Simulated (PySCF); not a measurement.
# CBrF₃: NMR shieldings, spin-spin couplings, relativistic core levels, part 2 of 2

PySCF 2.14.0. Atoms count from 0. The steps go on from the part before.

## 6. NMR shieldings: PBE0/pcJ-1 Br:dyall-v2z, non-relativistic

Job settings and geometry (Å):

```
{"job": {"kind": "hnmr", "xc": "PBE0", "basis": {"default": "pcJ-1", "Br": "dyall-v2z"}, "rel": "nr"}, "charge": 0, "multiplicity": 1}
F     -0.567389    -0.617447    -1.080824
C     -0.109179    -0.001796    -0.009636
F     -0.600859    -0.588925     1.062569
F     -0.509596     1.253096    -0.031945
Br     1.820592    -0.078899     0.021946
```

With the program's defaults for keys left out, this is: PBE0/pcJ-1 Br:dyall-v2z GIAO NMR shielding, non-relativistic, Gaussian nuclei, gas phase.

Output:

```text
non-relativistic SCF
coarse grid: 28416 points
cycle   1  E = -2911.0000100696  dE = -2.052e+01  |g| = 2.383e+00  |ddm| = 2.096e+00
cycle   2  E = -2910.8118673207  dE =  1.881e-01  |g| = 1.692e+00  |ddm| = 1.127e+00
cycle   3  E = -2911.0842353438  dE = -2.724e-01  |g| = 7.449e-01  |ddm| = 1.032e+00
cycle   4  E = -2911.1740398341  dE = -8.980e-02  |g| = 1.571e-01  |ddm| = 4.007e-01
cycle   5  E = -2911.1758732756  dE = -1.833e-03  |g| = 2.162e-02  |ddm| = 6.350e-02
cycle   6  E = -2911.1758921340  dE = -1.886e-05  |g| = 6.112e-03  |ddm| = 1.240e-02
cycle   7  E = -2911.1758985480  dE = -6.414e-06  |g| = 1.127e-03  |ddm| = 5.274e-03
final grid: 59096 points
cycle   8  E = -2911.1758563473  dE =  1.422e-07  |g| = 1.433e-03  |ddm| = 2.437e-03
cycle   9  E = -2911.1758560552  dE =  2.921e-07  |g| = 1.877e-03  |ddm| = 2.952e-03
cycle  10  E = -2911.1758568025  dE = -7.473e-07  |g| = 1.767e-04  |ddm| = 1.641e-03
cycle  11  E = -2911.1758568047  dE = -2.211e-09  |g| = 1.887e-05  |ddm| = 5.821e-05
converged SCF energy = -2911.1758568047
check of the scalar solution
cycle   1  E = -2911.1758568047  dE = -2.911e+03  |FDS-SDF| = 1.887e-05
cycle   2  E = -2911.1758568047  dE =  4.957e-11  |FDS-SDF| = 2.239e-05
converged, E = -2911.1758568047

Field gradients (au) and densities at the nuclei (bohr^-3)
atom        Vxx        Vyy        Vzz        centre      nuclear mean
  0 F     -1.4536    -1.4654     2.9189        444.918        444.892
  1 C      0.0698     0.0700    -0.1398        125.193        125.191
  2 F     -1.4532    -1.4654     2.9186        444.918        444.892
  3 F     -1.4539    -1.4641     2.9179        444.918        444.892
  4 Br    -4.1078    -4.1090     8.2167      29275.893      29252.065

Core orbital energies (eV)
atom   shell        mean    spread
  4 Br 1s       -13149.176   0.000
  4 Br 2s        -1704.683   0.000
  4 Br 3s         -239.510   0.000
  4 Br 4s          -22.595   0.000
  4 Br 2p        -1535.140   0.114
  4 Br 3p         -179.742   0.391
  4 Br 3d          -73.266   0.427

Shielding tensors (ppm)
atom      isotropic    diamagn.    paramagn.     s11        s22        s33       span
  0 F       201.58      471.83     -270.26     147.18     149.95     307.61     160.44
  1 C        42.23      235.63     -193.40      34.76      34.82      57.10      22.34
  2 F       201.58      471.88     -270.30     147.22     150.02     307.51     160.30
  3 F       201.70      471.87     -270.18     147.37     150.21     307.51     160.14
  4 Br     1757.37     3121.53    -1364.16    1140.28    1140.97    2990.84    1850.56
```

Wall time 15 s (1 thread of Arm Neoverse V2, shared host); peak memory 0.97 GiB.

## 7. Spin-spin couplings: PBE0/pcJ-1 Br:dyall-v2z, non-relativistic

Job settings and geometry (Å):

```
{"job": {"kind": "hj", "xc": "PBE0", "basis": {"default": "pcJ-1", "Br": "dyall-v2z"}, "rel": "nr", "atoms": [4]}, "charge": 0, "multiplicity": 1}
F     -0.567389    -0.617447    -1.080824
C     -0.109179    -0.001796    -0.009636
F     -0.600859    -0.588925     1.062569
F     -0.509596     1.253096    -0.031945
Br     1.820592    -0.078899     0.021946
```

Method: PBE0/pcJ-1 Br:dyall-v2z indirect spin-spin coupling, non-relativistic, Gaussian nuclei, gas phase.

Output:

```text
non-relativistic SCF
coarse grid: 28416 points
cycle   1  E = -2911.0000100696  dE = -2.052e+01  |g| = 2.383e+00  |ddm| = 2.096e+00
cycle   2  E = -2910.8118673207  dE =  1.881e-01  |g| = 1.692e+00  |ddm| = 1.127e+00
cycle   3  E = -2911.0842353438  dE = -2.724e-01  |g| = 7.449e-01  |ddm| = 1.032e+00
cycle   4  E = -2911.1740398341  dE = -8.980e-02  |g| = 1.571e-01  |ddm| = 4.007e-01
cycle   5  E = -2911.1758732756  dE = -1.833e-03  |g| = 2.162e-02  |ddm| = 6.350e-02
cycle   6  E = -2911.1758921340  dE = -1.886e-05  |g| = 6.112e-03  |ddm| = 1.240e-02
cycle   7  E = -2911.1758985480  dE = -6.414e-06  |g| = 1.127e-03  |ddm| = 5.274e-03
final grid: 59096 points
cycle   8  E = -2911.1758563473  dE =  1.422e-07  |g| = 1.433e-03  |ddm| = 2.437e-03
cycle   9  E = -2911.1758560552  dE =  2.921e-07  |g| = 1.877e-03  |ddm| = 2.952e-03
cycle  10  E = -2911.1758568025  dE = -7.473e-07  |g| = 1.767e-04  |ddm| = 1.641e-03
cycle  11  E = -2911.1758568047  dE = -2.211e-09  |g| = 1.887e-05  |ddm| = 5.821e-05
converged SCF energy = -2911.1758568047
two-component SCF
cycle   1  E = -2911.1758568047  dE = -2.911e+03  |FDS-SDF| = 1.887e-05
cycle   2  E = -2911.1758568046  dE =  6.185e-11  |FDS-SDF| = 2.239e-05
converged, E = -2911.1758568046

Indirect spin-spin couplings
  i        j     bonds      J/Hz   K/1e19 T2/J   anisotropy/Hz
  4  79Br   0  19F    2      -71.10      -25.01       505.9
  4  79Br   1  13C    1     -231.56     -304.88       367.3
  4  79Br   2  19F    2      -70.88      -24.93       505.8
  4  79Br   3  19F    2      -71.62      -25.20       506.4
```

Run time: 30 s. Hardware: 1 thread of Arm Neoverse V2, shared host; peak memory 0.7 GiB.

## 8. NMR shieldings: PBE0/pcJ-1 Br:dyall-v2z, spin-free

Job settings and geometry (Å):

```
{"job": {"kind": "hnmr", "xc": "PBE0", "basis": {"default": "pcJ-1", "Br": "dyall-v2z"}, "rel": "sf"}, "charge": 0, "multiplicity": 1}
F     -0.567389    -0.617447    -1.080824
C     -0.109179    -0.001796    -0.009636
F     -0.600859    -0.588925     1.062569
F     -0.509596     1.253096    -0.031945
Br     1.820592    -0.078899     0.021946
```

Method: PBE0/pcJ-1 Br:dyall-v2z GIAO NMR shielding, spin-free X2C, Gaussian nuclei, gas phase.

Output:

```text
spin-free SCF
coarse grid: 28416 points
cycle   1  E = -2943.4444826886  dE =  7.984e-01  |g| = 9.613e-01  |ddm| = 2.019e+00
cycle   2  E = -2943.2254837251  dE =  2.190e-01  |g| = 1.539e+00  |ddm| = 1.164e+00
cycle   3  E = -2943.6013642858  dE = -3.759e-01  |g| = 5.073e-02  |ddm| = 7.326e-01
cycle   4  E = -2943.6014660980  dE = -1.018e-04  |g| = 3.799e-02  |ddm| = 4.589e-02
cycle   5  E = -2943.6016008484  dE = -1.348e-04  |g| = 6.332e-03  |ddm| = 2.470e-02
cycle   6  E = -2943.6016062164  dE = -5.368e-06  |g| = 8.461e-04  |ddm| = 4.690e-03
final grid: 59096 points
cycle   7  E = -2943.6017160295  dE = -6.467e-08  |g| = 9.995e-04  |ddm| = 1.123e-03
cycle   8  E = -2943.6017159682  dE =  6.135e-08  |g| = 1.072e-03  |ddm| = 1.399e-03
cycle   9  E = -2943.6017161471  dE = -1.790e-07  |g| = 1.443e-04  |ddm| = 8.585e-04
cycle  10  E = -2943.6017161490  dE = -1.900e-09  |g| = 4.920e-05  |ddm| = 8.762e-05
converged SCF energy = -2943.6017161490
check of the scalar solution
cycle   1  E = -2943.6017161491  dE = -2.944e+03  |FDS-SDF| = 4.920e-05
cycle   2  E = -2943.6017161490  dE =  1.546e-11  |FDS-SDF| = 4.675e-05
converged, E = -2943.6017161490

Field gradients (au) and densities at the nuclei (bohr^-3)
atom        Vxx        Vyy        Vzz        centre      nuclear mean
  0 F     -1.4539    -1.4700     2.9239        449.671        449.652
  1 C      0.0706     0.0707    -0.1413        125.768        125.766
  2 F     -1.4535    -1.4701     2.9236        449.671        449.652
  3 F     -1.4542    -1.4687     2.9229        449.671        449.652
  4 Br    -4.3792    -4.3805     8.7598      40814.350      40754.596
without picture change
  4 Br                           9.0590                     66242.046

Core orbital energies (eV)
atom   shell        mean    spread
  4 Br 1s       -13365.688   0.000
  4 Br 2s        -1754.881   0.000
  4 Br 3s         -247.871   0.000
  4 Br 4s          -23.229   0.000
  4 Br 2p        -1546.637   0.114
  4 Br 3p         -181.491   0.394
  4 Br 3d          -71.582   0.436

Shielding tensors (ppm)
atom      isotropic    diamagn.    paramagn.     s11        s22        s33       span
  0 F       200.93      471.99     -271.06     146.65     148.69     307.45     160.80
  1 C        41.46      235.78     -194.32      33.71      33.78      56.88      23.17
  2 F       200.93      472.03     -271.10     146.69     148.76     307.35     160.66
  3 F       201.05      472.03     -270.98     146.85     148.95     307.35     160.50
  4 Br     1721.51     3135.52    -1414.00    1064.28    1065.00    3035.25    1970.97
```

Run time: 17 s. Hardware: 1 thread of Arm Neoverse V2, shared host; peak memory 0.97 GiB.

## 9. Spin-spin couplings: PBE0/pcJ-1 Br:dyall-v2z, spin-free

Job settings and geometry (Å):

```
{"job": {"kind": "hj", "xc": "PBE0", "basis": {"default": "pcJ-1", "Br": "dyall-v2z"}, "rel": "sf", "atoms": [4]}, "charge": 0, "multiplicity": 1}
F     -0.567389    -0.617447    -1.080824
C     -0.109179    -0.001796    -0.009636
F     -0.600859    -0.588925     1.062569
F     -0.509596     1.253096    -0.031945
Br     1.820592    -0.078899     0.021946
```

With the program's defaults for keys left out, this is: PBE0/pcJ-1 Br:dyall-v2z indirect spin-spin coupling, X2C without spin-orbit coupling, Gaussian nuclei, gas phase.

Output:

```text
spin-free SCF
coarse grid: 28416 points
cycle   1  E = -2943.4444826886  dE =  7.984e-01  |g| = 9.613e-01  |ddm| = 2.019e+00
cycle   2  E = -2943.2254837251  dE =  2.190e-01  |g| = 1.539e+00  |ddm| = 1.164e+00
cycle   3  E = -2943.6013642858  dE = -3.759e-01  |g| = 5.073e-02  |ddm| = 7.326e-01
cycle   4  E = -2943.6014660980  dE = -1.018e-04  |g| = 3.799e-02  |ddm| = 4.589e-02
cycle   5  E = -2943.6016008484  dE = -1.348e-04  |g| = 6.332e-03  |ddm| = 2.470e-02
cycle   6  E = -2943.6016062164  dE = -5.368e-06  |g| = 8.461e-04  |ddm| = 4.690e-03
final grid: 59096 points
cycle   7  E = -2943.6017160295  dE = -6.467e-08  |g| = 9.995e-04  |ddm| = 1.123e-03
cycle   8  E = -2943.6017159682  dE =  6.135e-08  |g| = 1.072e-03  |ddm| = 1.399e-03
cycle   9  E = -2943.6017161471  dE = -1.790e-07  |g| = 1.443e-04  |ddm| = 8.585e-04
cycle  10  E = -2943.6017161490  dE = -1.900e-09  |g| = 4.920e-05  |ddm| = 8.762e-05
converged SCF energy = -2943.6017161490
two-component SCF
cycle   1  E = -2943.6017161494  dE = -2.944e+03  |FDS-SDF| = 4.920e-05
cycle   2  E = -2943.6017161494  dE =  6.366e-12  |FDS-SDF| = 4.675e-05
converged, E = -2943.6017161494

Indirect spin-spin couplings
  i        j     bonds      J/Hz   K/1e19 T2/J   anisotropy/Hz
  4  79Br   0  19F    2      -93.27      -32.81       528.9
  4  79Br   1  13C    1     -273.93     -360.67       386.1
  4  79Br   2  19F    2      -93.04      -32.73       528.8
  4  79Br   3  19F    2      -93.85      -33.02       529.4
```

It took 38 s on 1 thread of Arm Neoverse V2, shared host; peak memory 0.73 GiB.

## 10. Shieldings side by side

```tsv
run	Br4	C1	F0	F3	F2	time
step 3, PBE0/pcJ-1 Br:dyall-v2z, spin–orbit	2060.3	68.8	206.6	206.7	206.6	54 s
step 6, PBE0/pcJ-1 Br:dyall-v2z, non-relativistic	1757.4	42.2	201.6	201.7	201.6	15 s
step 8, PBE0/pcJ-1 Br:dyall-v2z, spin-free	1721.5	41.5	200.9	201.0	200.9	17 s
```

## 11. Outcome

The summary covers parts 1 to 2.

| quantity | value |
| --- | --- |
| point group | C3v |
| rotational constants (main isotopes) | 5.78, 2.10, 2.10 GHz |
| energy from spin-orbit coupling (step 3, PBE0/pcJ-1 Br:dyall-v2z, spin–orbit) | -0.0781 Eh |
| shieldings (step 3, PBE0/pcJ-1 Br:dyall-v2z, spin–orbit) | F0 206.6, C1 68.8, F2 206.6, F3 206.7, Br4 2060.3 ppm |
| energy from spin-orbit coupling (step 4, PBE0/pcJ-1 Br:dyall-v2z, spin–orbit) | -0.0781 Eh |
| largest reduced coupling (step 4, PBE0/pcJ-1 Br:dyall-v2z, spin–orbit) | Br4–C1: J = -243.6 Hz, K = -321·10¹⁹ T²/J |
| Br4 3d5/2 binding energy (step 5, PBE0/pcJ-1 Br:dyall-v2z, spin–orbit) | 77.1 eV, 3d3/2 78.2 eV |
| energy from spin-orbit coupling (step 5, PBE0/pcJ-1 Br:dyall-v2z, spin–orbit) | -0.0781 Eh |
| shieldings (step 6, PBE0/pcJ-1 Br:dyall-v2z, non-relativistic) | F0 201.6, C1 42.2, F2 201.6, F3 201.7, Br4 1757.4 ppm |
| largest reduced coupling (step 7, PBE0/pcJ-1 Br:dyall-v2z, non-relativistic) | Br4–C1: J = -231.6 Hz, K = -305·10¹⁹ T²/J |
| shieldings (step 8, PBE0/pcJ-1 Br:dyall-v2z, spin-free) | F0 200.9, C1 41.5, F2 200.9, F3 201.0, Br4 1721.5 ppm |
| largest reduced coupling (step 9, PBE0/pcJ-1 Br:dyall-v2z, spin-free) | Br4–C1: J = -273.9 Hz, K = -361·10¹⁹ T²/J |

The optimisation took 3 steps and gained 0.012 eV; among the close pairs (by a distance rule), C1–Br4 changed most, from 1.942 to 1.932 Å. In step 3, Br4 has the widest tensor, 1765 ppm. Br4 moves most between the runs, by 339 ppm; the labels say what changes from run to run.
